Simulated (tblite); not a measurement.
# CH4GaO (SMILES [CH3][Ga][OH]) at 3 levels

We compute a comparison of 3 runs (GFN2-xTB, GFN1-xTB, IPEA1-xTB) of CH4GaO. 

Program for the calculation: tblite 0.8.0.

17 further runs of the same task are left out: 17 set aside as unsound or not needed.

### 1 Starting point

CH4GaO: 7 atoms, total charge 0, spin state doublet. As SMILES, `[CH3][Ga][OH]`. One bond was lengthened or shortened from a relaxed shape.

Bond lengths: C1–Ga2 2.238 Å, Ga2–O3 1.732 Å, C1–H4 1.085 Å, C1–H5 1.084 Å, C1–H6 1.084 Å, O3–H7 1.095 Å. Angles: C1–Ga2–O3 110.8°, Ga2–C1–H4 107.2°, Ga2–C1–H5 108.4°, Ga2–C1–H6 105.8°, Ga2–O3–H7 172.1°, H4–C1–H5 111.5°, H4–C1–H6 111.5°, H5–C1–H6 112.0°.

### 2 Energy and forces at GFN2-xTB (run 1)

script.py

```python
# GFN2-xTB energy and gradient
import json
import numpy as np
from tblite.interface import Calculator
from tblite.interface import symbols_to_numbers

geometry = """
C     -1.073553     0.690957    -0.396623
Ga     0.964397    -0.092943    -0.888843
O      1.625867    -0.970673     0.449497
H     -1.784143    -0.096343    -0.626123
H     -1.253953     1.576697    -0.994573
H     -1.055153     0.913057     0.663767
H      2.159100    -1.559660     1.203010
"""
lines = [l.split() for l in geometry.strip().splitlines()]
symbols = [l[0] for l in lines]
numbers = np.array(symbols_to_numbers(symbols))
positions = np.array([l[1:4] for l in lines], float) / 0.52917721

tb = Calculator("GFN2-xTB", numbers, positions, charge=0, uhf=1)
tb.set("accuracy", 0.1)
tb.add("spin-polarization", 1.0)
res = tb.singlepoint()

print(f"Total energy: {res.get('energy') * 627.5095:.8f} kcal/mol")
eps = np.atleast_2d(res.get("orbital-energies")) * 27.211386
occ = np.atleast_2d(res.get("orbital-occupations"))
filled = occ.sum(axis=0) if eps.shape[0] == 1 else occ[0]
homo = np.nonzero(filled > 0.5)[0].max()
print("  MO   occupation   energy/eV")
for i in range(max(0, homo - 4), min(eps.shape[1], homo + 5)):
    print(f"{i + 1:4d} {filled[i]:10.4f} {eps[0, i]:12.4f}")
mu = res.get("dipole") * 2.541746
print(f"|mu|: {np.linalg.norm(mu):.4f} D, components " + " ".join(f"{c:.4f}" for c in mu))
q = res.get("charges")
g = res.get("gradient")
print("atom     charge      dE/dx        dE/dy        dE/dz   (Eh/bohr)")
for i, s in enumerate(symbols):
    print(f"{s:<2}{i + 1:<3} {q[i]:9.4f} {g[i, 0]:12.7f} {g[i, 1]:12.7f} {g[i, 2]:12.7f}")
print(f"gradient norm {np.linalg.norm(g):.6f} Eh/bohr")
out = {k: np.asarray(res.get(k)).tolist() for k in ("energy", "gradient", "charges", "dipole", "orbital-energies", "orbital-occupations")}
out.update(symbols=symbols, positions=(positions * 0.529177210903).tolist())
json.dump(out, open("results.json", "w"))
```

Launch:

```
$ python script.py
```

Log:

```text
------------------------------------------------------------
  cycle        total energy    energy error   density error
------------------------------------------------------------
      1     -9.329675557292  -9.3936384E+00   2.2975323E-01
      2     -9.418191321250  -8.8515764E-02   1.6374143E-01
      3     -9.429792123967  -1.1600803E-02   1.2840391E-01
      4     -9.433240717867  -3.4485939E-03   7.5567311E-02
      5     -9.433605136440  -3.6441857E-04   8.7556685E-03
      6     -9.433578429362   2.6707078E-05   8.5962064E-03
      7     -9.433695181487  -1.1675213E-04   2.3902601E-03
      8     -9.433700103097  -4.9216095E-06   1.2310124E-03
      9     -9.433703378442  -3.2753453E-06   3.1491784E-04
     10     -9.433703445000  -6.6557364E-08   5.7555265E-05
     11     -9.433703445011  -1.1629808E-11   1.4793960E-05
     12     -9.433703445858  -8.4677154E-10   3.0462951E-06
     13     -9.433703445866  -8.1215035E-12   3.4713907E-07
------------------------------------------------------------

 total:                                   0.005 sec
Total energy: -5919.73853246 kcal/mol
  MO   occupation   energy/eV
   5     1.0000     -13.0868
   6     1.0000     -12.0496
   7     1.0000     -11.7041
   8     1.0000     -11.6887
   9     1.0000      -9.1111
  10     0.0000      -3.7967
  11     0.0000      -2.3088
  12     0.0000      -1.5400
  13     0.0000       0.1159
|mu|: 1.0462 D, components -0.6233 0.5500 -0.6353
atom     charge      dE/dx        dE/dy        dE/dz   (Eh/bohr)
C 1     -0.1560    0.0033945   -0.0009096   -0.0006423
Ga2      0.2016   -0.0019983    0.0013497   -0.0012355
O 3     -0.5035   -0.0373190    0.0405866   -0.0507929
H 4      0.0606   -0.0006445    0.0002838    0.0000648
H 5      0.0592   -0.0005263   -0.0001571    0.0004379
H 6      0.0664   -0.0005297    0.0000866   -0.0001883
H 7      0.2717    0.0376234   -0.0412400    0.0523562
gradient norm 0.107232 Eh/bohr
```

Wall time 0.17 s (1 thread of Intel Xeon at 2.70GHz, shared host).

### 3 Energy and gradient at GFN1-xTB (run 2)

job.py

```python
import json
import numpy as np
from tblite.interface import Calculator

symbols = ["C", "Ga", "O", "H", "H", "H", "H"]
numbers = np.array([6, 31, 8, 1, 1, 1, 1])
positions = np.array([  # bohr
    [-2.028721, 1.305719, -0.749509],
    [1.822446, -0.175637, -1.679670],
    [3.072443, -1.834306, 0.849426],
    [-3.371542, -0.182062, -1.183201],
    [-2.369628, 2.979526, -1.879471],
    [-1.993950, 1.725428, 1.254338],
    [4.080108, -2.947330, 2.273359],
])

tb = Calculator("GFN1-xTB", numbers, positions, charge=0, uhf=1)
tb.set("accuracy", 0.1)
wfn = tb.singlepoint()

print(f"total energy: {wfn.get('energy'):.8f} Eh")
eps = np.atleast_2d(wfn.get("orbital-energies")) * 27.211386
occ = np.atleast_2d(wfn.get("orbital-occupations"))
filled = occ.sum(axis=0) if eps.shape[0] == 1 else occ[0]
homo = np.nonzero(filled > 0.5)[0].max()
print(f"HOMO {eps[0, homo]:.4f} eV")
if homo + 1 < eps.shape[1]:
    print(f"LUMO {eps[0, homo + 1]:.4f} eV, gap {eps[0, homo + 1] - eps[0, homo]:.4f} eV")
mu = wfn.get("dipole") * 2.541746
print(f"dipole: {np.linalg.norm(mu):.4f} D, components " + " ".join(f"{c:.4f}" for c in mu))
q = wfn.get("charges")
g = wfn.get("gradient")
print("atom     charge      dE/dx        dE/dy        dE/dz   (Eh/bohr)")
for i, s in enumerate(symbols):
    print(f"{s:<2}{i + 1:<3} {q[i]:9.4f} {g[i, 0]:12.7f} {g[i, 1]:12.7f} {g[i, 2]:12.7f}")
print(f"gradient norm {np.linalg.norm(g):.6f} Eh/bohr")
out = {k: np.asarray(wfn.get(k)).tolist() for k in ("energy", "gradient", "charges", "dipole", "orbital-energies", "orbital-occupations")}
out.update(symbols=symbols, positions=(positions * 0.529177210903).tolist())
json.dump(out, open("results.json", "w"))
```

Launch:

```
$ python job.py
```

Log:

```text
------------------------------------------------------------
  cycle        total energy    energy error   density error
------------------------------------------------------------
      1     -10.10914232863  -1.0176386E+01   5.8073886E-01
      2     -10.23571503864  -1.2657271E-01   2.8207115E-01
      3     -10.23741874001  -1.7037014E-03   8.9899623E-02
      4     -10.23753901154  -1.2027153E-04   4.4053359E-02
      5     -10.24046178009  -2.9227686E-03   8.9579009E-03
      6     -10.24059800614  -1.3622605E-04   1.4297638E-03
      7     -10.24060180817  -3.8020313E-06   3.8025005E-04
      8     -10.24060205262  -2.4444752E-07   1.2548601E-05
      9     -10.24060205164   9.7860564E-10   2.6038093E-05
     10     -10.24060205274  -1.1016486E-09   3.5279026E-06
     11     -10.24060205276  -2.2351898E-11   2.0196913E-07
------------------------------------------------------------

 total:                                   0.003 sec
total energy: -10.24060205 Eh
HOMO -8.9391 eV
LUMO -3.7665 eV, gap 5.1725 eV
dipole: 0.8295 D, components 0.5496 -0.0429 -0.6198
atom     charge      dE/dx        dE/dy        dE/dz   (Eh/bohr)
C 1     -0.1677   -0.0057132    0.0030022    0.0000172
Ga2      0.3476    0.0128068   -0.0188415    0.0308031
O 3     -0.6000   -0.0492013    0.0597340   -0.0826974
H 4      0.0377    0.0016466    0.0010185    0.0005385
H 5      0.0279    0.0017766   -0.0016635    0.0003291
H 6      0.0459    0.0004352   -0.0010548   -0.0025755
H 7      0.3086    0.0382494   -0.0421950    0.0535850
gradient norm 0.143074 Eh/bohr
```

Run time: 0.16 s. Hardware: 1 thread of Intel Xeon at 2.70GHz, shared host.

### 4 Energy and forces at IPEA1-xTB (run 3)

xtb_job.py

```python
import json
import numpy as np
from tblite.interface import Calculator

symbols = ["C", "Ga", "O", "H", "H", "H", "H"]
numbers = np.array([6, 31, 8, 1, 1, 1, 1])
positions = np.array([
    [-1.073553, 0.690957, -0.396623],
    [0.964397, -0.092943, -0.888843],
    [1.625867, -0.970673, 0.449497],
    [-1.784143, -0.096343, -0.626123],
    [-1.253953, 1.576697, -0.994573],
    [-1.055153, 0.913057, 0.663767],
    [2.159100, -1.559660, 1.203010],
]) / 0.52917721

calculator = Calculator("IPEA1-xTB", numbers, positions, charge=0, uhf=1)
calculator.set("accuracy", 0.1)
calculator.add("spin-polarization", 1.0)
result = calculator.singlepoint()

print(f"E(total): {result.get('energy'):.8f} Eh")
eps = np.atleast_2d(result.get("orbital-energies")) * 27.211386
occ = np.atleast_2d(result.get("orbital-occupations"))
filled = occ.sum(axis=0) if eps.shape[0] == 1 else occ[0]
homo = np.nonzero(filled > 0.5)[0].max()
print("  MO   occupation   energy/eV")
for i in range(max(0, homo - 4), min(eps.shape[1], homo + 5)):
    print(f"{i + 1:4d} {filled[i]:10.4f} {eps[0, i]:12.4f}")
mu = result.get("dipole") * 2.541746
print(f"|mu|: {np.linalg.norm(mu):.4f} D, components " + " ".join(f"{c:.4f}" for c in mu))
q = result.get("charges")
g = result.get("gradient")
print("atom     charge      dE/dx        dE/dy        dE/dz   (Eh/bohr)")
for i, s in enumerate(symbols):
    print(f"{s:<2}{i + 1:<3} {q[i]:9.4f} {g[i, 0]:12.7f} {g[i, 1]:12.7f} {g[i, 2]:12.7f}")
print(f"gradient norm {np.linalg.norm(g):.6f} Eh/bohr")
out = {k: np.asarray(result.get(k)).tolist() for k in ("energy", "gradient", "charges", "dipole", "orbital-energies", "orbital-occupations")}
out.update(symbols=symbols, positions=(positions * 0.529177210903).tolist())
json.dump(out, open("results.json", "w"))
```

Launch:

```
$ python xtb_job.py
```

Log:

```text
------------------------------------------------------------
  cycle        total energy    energy error   density error
------------------------------------------------------------
      1     -10.31720421251  -1.0415825E+01   3.5866909E-01
      2     -10.38160160711  -6.4397395E-02   2.7741557E-01
      3     -10.62136819817  -2.3976659E-01   1.6980729E-01
      4     -10.75148165728  -1.3011346E-01   6.4207793E-02
      5     -10.76096273848  -9.4810812E-03   2.8761320E-02
      6     -10.76286592113  -1.9031827E-03   1.2786050E-02
      7     -10.76365863622  -7.9271508E-04   3.1495795E-03
      8     -10.76368077483  -2.2138614E-05   1.4167649E-03
      9     -10.76368653024  -5.7554084E-06   4.0514833E-04
     10     -10.76368711192  -5.8168374E-07   1.8792467E-04
     11     -10.76368727498  -1.6306315E-07   4.0709209E-05
     12     -10.76368728054  -5.5607554E-09   4.6872190E-06
     13     -10.76368728051   3.0381031E-11   4.6464982E-06
     14     -10.76368728062  -1.0816059E-10   9.1377695E-07
------------------------------------------------------------

 total:                                   0.006 sec
E(total): -10.76368728 Eh
  MO   occupation   energy/eV
   5     1.0000     -14.8096
   6     1.0000     -13.6360
   7     1.0000     -13.1813
   8     1.0000     -13.0946
   9     1.0000      -9.7035
  10     0.0000      -5.7360
  11     0.0000      -4.8088
  12     0.0000      -4.2188
  13     0.0000      -3.3705
|mu|: 0.7517 D, components -0.6706 0.1519 0.3038
atom     charge      dE/dx        dE/dy        dE/dz   (Eh/bohr)
C 1     -0.0911   -0.0240989    0.0100943    0.0046422
Ga2      0.1677    0.0059074    0.0044563   -0.0164759
O 3     -0.3905   -0.0342016    0.0423077   -0.0572937
H 4      0.0412    0.0033836    0.0045386    0.0018047
H 5      0.0298    0.0016910   -0.0046686    0.0026188
H 6      0.0481   -0.0003180   -0.0019380   -0.0071730
H 7      0.1948    0.0476364   -0.0547902    0.0718769
gradient norm 0.133538 Eh/bohr
```

Wall time 0.15 s (1 thread of Intel Xeon at 2.70GHz, shared host).

### 5 All runs side by side

| run | level | spin polarization | energy (Eh) | dipole moment (D) | HOMO energy (eV) | LUMO energy (eV) | wall time |
| --- | --- | --- | --- | --- | --- | --- | --- |
| 1 | GFN2-xTB | 1 | -9.433703 | 1.05 | -9.11 | -3.80 | 0.17 s |
| 2 | GFN1-xTB | – | -10.240602 | 0.83 | -8.94 | -3.77 | 0.16 s |
| 3 | IPEA1-xTB | 1 | -10.763687 | 0.75 | -9.70 | -5.74 | 0.15 s |

### 6 What came out

| quantity | value |
| --- | --- |
| run 3: total energy | -10.76369 Eh |
| run 3: dipole moment | 0.75 D |
| run 3: HOMO energy (as the program lists it) | -9.70 eV |
| run 3: LUMO energy (as the program lists it) | -5.74 eV |
| run 3: largest force on an atom | 5.253 eV/Å |

**Reading.** The dipole moment (its size) runs from 0.75 D (IPEA1-xTB) to 1.05 D (GFN2-xTB). Force-field and semi-empirical energies have zeros of their own, so their totals don't compare. All runs together took 0.48 s, the longest 0.17 s.
